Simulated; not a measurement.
# RbZnO4: what a guessed cell relaxes into

The task: take a trial cell of RbZnO4 to zero force and stress.

Computed with an electronic-structure code (DFT PBE, scalar-relativistic, plane waves, PAW, unless a step's input says otherwise).

## 1. The starting structure

The structure is tetragonal, space group P4/mmm (No. 123). The conventional cell has a = 3.960 Å, b = 3.960 Å, c = 7.440 Å, α = 90.00°, β = 90.00°, γ = 90.00°. Around Rb (site symmetry 4/mmm) lie 8 O at 3.29 Å. Zn (site symmetry 4/mmm) has 6 O at 1.98 to 2.00 Å in its first shell of neighbours. O (site symmetry 4mm) has 1 Zn at 2.00 Å in its first shell of neighbours. Around O (site symmetry mmm) lie 2 Zn at 1.98 Å.

Structure file:

```cif
data_structure
_symmetry_space_group_name_H-M 'P 1'
_symmetry_Int_Tables_number 1
_cell_length_a 3.9600
_cell_length_b 3.9600
_cell_length_c 7.4405
_cell_angle_alpha 90.000
_cell_angle_beta 90.000
_cell_angle_gamma 90.000
_cell_volume 116.68
loop_
_atom_site_label
_atom_site_type_symbol
_atom_site_fract_x
_atom_site_fract_y
_atom_site_fract_z
_atom_site_occupancy
Rb1 Rb 0.50000 0.50000 0.50000 1
Zn1 Zn 0.00000 0.00000 0.00000 1
O1 O 0.00000 0.00000 0.73120 1
O2 O 0.50000 0.00000 0.00000 1
O3 O 0.00000 0.50000 0.00000 1
O4 O 0.00000 0.00000 0.26880 1
```

Recipe of the guess: perovskite family, Dion-Jacobson layers, n = 1 (P4/mmm, No. 123). Lengths come from tabulated atomic sizes and are only a guess.

## 2. The guess as it stands, on a coarse mesh

input.yaml

```yaml
crystal:
  lattice:
    - [3.96, 0.0, 0.0]
    - [0.0, 3.96, 0.0]
    - [0.0, 0.0, 7.44046508]
  atoms:
    - { symbol: Rb, position: [0.5, 0.5, 0.5] }
    - { symbol: Zn, position: [0.0, 0.0, 0.0] }
    - { symbol: O, position: [0.0, 0.0, 0.7311996] }
    - { symbol: O, position: [0.5, 0.0, 0.0] }
    - { symbol: O, position: [0.0, 0.5, 0.0] }
    - { symbol: O, position: [0.0, 0.0, 0.2688004] }
basis:
  ecutwfc: 420
kpoints:
  mp_grid: { grid: [4, 4, 4] }
hamiltonian:
  xc: pbe
scf:
  occupations: { method: gaussian, width: 0.1 }
  lower_state_search: "off"
output:
  forces: true
  stress: true
  eigenvalues: true
```

Run with:

```sh
$ dft run input.yaml --threads 1 --pin off --max-ram 2560MiB --backend cpu --events-out ev --progress --plain --runs-dir out
```

Standard output, shortened:

```text
[...]
SCF converged after 11 iterations
Free energy (F): -8844.657979 eV
[...]
E sigma→0 (E₀):  -8844.611703 eV
Entropy (-TS):   -0.092552 eV (-15.425 meV/atom)
Fermi energy:    1.162401 eV
[...]
--- Forces (eV/Å), atoms counted from 1 ---
  atom   1  Rb    -0.00000000     0.00000000     0.00000000
  atom   2  Zn     0.00000000     0.00000000     0.00000000
  atom   3  O     -0.00000000     0.00000000     0.92666039
  atom   4  O      0.00000000     0.00000000     0.00000000
  atom   5  O      0.00000000    -0.00000000     0.00000000
  atom   6  O     -0.00000000     0.00000000    -0.92666039
[...]
--- Stress (GPa, compression-positive) ---
       -2.622550       0.000000       0.000000
        0.000000      -2.622550       0.000000
        0.000000       0.000000     -11.275671
  P = ⅓ Tr σ = -5.5069 GPa (-55.069 kbar)
--- Band table (eV; the first three rows and the last of 18) ---
[...]
```

It took 8.9 s on 1 thread of Arm Neoverse N1, shared host; peak memory 0.36 GiB.

Read-out: pressure -5.5 GPa, largest force 0.93 eV/Å, gap on this mesh none (metal). The coarse relaxation is skipped.

## 3. Spin check on a coarse mesh

input.yaml

```yaml
crystal:
  lattice:
    - [3.96, 0.0, 0.0]
    - [0.0, 3.96, 0.0]
    - [0.0, 0.0, 7.44046508]
  atoms:
    - { symbol: Rb, position: [0.5, 0.5, 0.5] }
    - { symbol: Zn, position: [0.0, 0.0, 0.0] }
    - { symbol: O, position: [0.0, 0.0, 0.7311996], spin: 1.0 }
    - { symbol: O, position: [0.5, 0.0, 0.0], spin: 1.0 }
    - { symbol: O, position: [0.0, 0.5, 0.0], spin: 1.0 }
    - { symbol: O, position: [0.0, 0.0, 0.2688004], spin: 1.0 }
basis:
  ecutwfc: 420
kpoints:
  mp_grid: { grid: [4, 4, 4] }
hamiltonian:
  xc: pbe
scf:
  occupations: { method: gaussian, width: 0.1 }
  lower_state_search: "off"
output:
  forces: true
  stress: true
  eigenvalues: true
  populations: true
magnetization:
  spin_polarized: true
```

Run with:

```sh
$ dft run input.yaml --threads 1 --pin off --max-ram 2560MiB --backend cpu --events-out ev --progress --plain --runs-dir out
```

Standard output:

```text
[... 61 lines left out ...]
SCF 1 converged in 28 iterations: F = -8845.887588 eV  dr2 = 1.82e-8
SCF converged after 28 iterations
Magnetization: 4.9955 μB (24.9977 up, 20.0023 down)
Absolute magnetization: 5.1742 μB (∫|ρ↑−ρ↓|, with the PAW one-centre terms)
Spin contamination: 0.0292 ħ² per cell (⟨S²⟩ above its minimum at these occupations)
Per-site moments (μB) at R_I (Å): [(0.0024132039426670838, 1.3556133315289618), (0.23627141176223376, 0.81675), (1.0447840779473323, 0.8249999957471382), (1.0800592917049272, 0.81675), (1.0800592917049265, 0.81675), (1.0447840779473323, 0.8249999957471382)]
Free energy (F): -8845.887588 eV
Harris-Foulkes:  -8845.887588 eV  (|F-HF|=1.14e-8)
Internal energy: -8845.853996 eV  (E = F + TS)
E sigma→0 (E₀):  -8845.870792 eV
Entropy (-TS):   -0.033592 eV (-5.599 meV/atom)
Fermi energy:    1.818446 eV
--- Per-component energies (eV) ---
  E_band       = -250.377808
  E_kinetic    = 998.751063
  E_local      = -5032.732628  (includes V_loc(G=0)·N_el)
  E_nonlocal   = 981.770819
  E_hartree    = 1961.660860
  E_xc         = -554.282656
  E_vxc        = -553.649722  (∫ρ·V_xc dr)
  E_paw        = -5072.039845  (= ΣΔE_a)
  E_vpaw       = -567.849180  (= ΣTr[D̂ρ^β])
  E_aug_tail   = 0.008730  (compensation charges beyond the density's cutoff)
  E_ewald      = -2128.990340
  E_smearing   = -0.033592  (= −TS)
  E_closure    = -0.000000  (closes the sum)
  Σ components = -8845.887588   (vs F -8845.887588, Δ=0.00e0)
--- Forces (eV/Å), atoms counted from 1 ---
  atom   1  Rb     0.00000000    -0.00000000     0.00000000
  atom   2  Zn    -0.00000000    -0.00000000     0.00000000
  atom   3  O      0.00000000     0.00000000     0.28152456
  atom   4  O     -0.00000000    -0.00000000     0.00000000
  atom   5  O      0.00000000     0.00000000     0.00000000
  atom   6  O      0.00000000     0.00000000    -0.28152456
  max |Σ_I F_I| component: 5.55e-17 eV/Å
--- Stress (GPa, compression-positive) ---
       -0.266036       0.000000       0.000000
        0.000000      -0.266036       0.000000
        0.000000       0.000000      -6.334759
  P = ⅓ Tr σ = -2.2889 GPa (-22.889 kbar)
--- Band table (eV; the first three rows and the last of 36) ---
  k-point 0 ↑: bands = ["-23.6259", "-16.5913", "-15.5670", "-15.2569", "-15.1983", "-7.6103", "-7.5299", "-7.5299", "-3.9996", "-3.4964", "-3.4964", "-3.3971", "-3.0155", "-2.6558", "-2.6558", "-1.7083", "-0.4083", "-0.1310", "-0.1280", "-0.1280", "-0.0327", "-0.0327", "0.0494", "0.0494", "0.2079", "6.1877", "8.2961", "8.8344", "9.4865", "10.2486", "12.0294"]
  k-point 1 ↑: bands = ["-23.6258", "-16.5909", "-15.5670", "-15.2709", "-15.1850", "-7.6116", "-7.5298", "-7.5298", "-3.9600", "-3.4957", "-3.4957", "-3.3971", "-3.0155", "-2.6571", "-2.6571", "-1.8007", "-0.3042", "-0.1309", "-0.1277", "-0.1277", "-0.0279", "-0.0279", "0.0453", "0.0453", "0.1208", "6.4538", "8.3133", "8.5401", "9.3724", "10.4039", "12.0435"]
  k-point 2 ↑: bands = ["-23.6258", "-16.5904", "-15.5670", "-15.2814", "-15.1750", "-7.6129", "-7.5298", "-7.5298", "-3.9183", "-3.4950", "-3.4950", "-3.3971", "-3.0155", "-2.6587", "-2.6587", "-1.8891", "-0.1316", "-0.1312", "-0.1274", "-0.1274", "-0.0411", "-0.0225", "-0.0225", "0.0402", "0.0402", "6.8455", "8.0337", "8.3308", "9.4821", "10.4053", "12.0577"]
  k-point 17 ↓: bands = ["-23.5642", "-13.8824", "-13.8824", "-13.4492", "-13.3473", "-7.9024", "-7.9024", "-7.5404", "-4.3692", "-4.3406", "-3.6558", "-3.5221", "-3.5221", "-2.7566", "0.1922", "0.6208", "0.8685", "0.8685", "1.2798", "1.2798", "2.4725", "2.4725", "2.7967", "2.8604", "3.2001", "9.1253", "9.7156", "10.4840", "10.4840", "12.3092", "12.3092"]
--- Löwdin populations: 6 sites ---
  site symbol       q [e]    m [muB]
     0     Rb      8.1783    -0.0211
     1     Zn     10.3052     0.1582
     2      O      6.5890     1.2294
     3      O      6.5735     1.2266
     4      O      6.5735     1.2266
     5      O      6.5890     1.2294
  spilling = 0.004255 (of n_electrons = 45.000000)
```

Run time: 37 s. Hardware: 1 thread of Arm Neoverse N1, shared host; peak memory 0.41 GiB.

Per atom:

```
atom  moment in the atom's sphere (μB)  Löwdin electrons
 Rb1                              0.00              8.18
 Zn2                              0.24             10.31
  O3                              1.04              6.59
  O4                              1.08              6.57
  O5                              1.08              6.57
  O6                              1.04              6.59
```

The Löwdin counts miss 0.19 of the 45 electrons, which the atomic orbitals do not span, so they are no charges.

The same cell is solved with trial moments on O. The largest site moment that stays is 1.08 μB and the cell's total 5.00 μB. The workflow keeps spin only above 0.25 μB on a site, so spin is kept from here on.

(Part 1 of 3 ends here.)
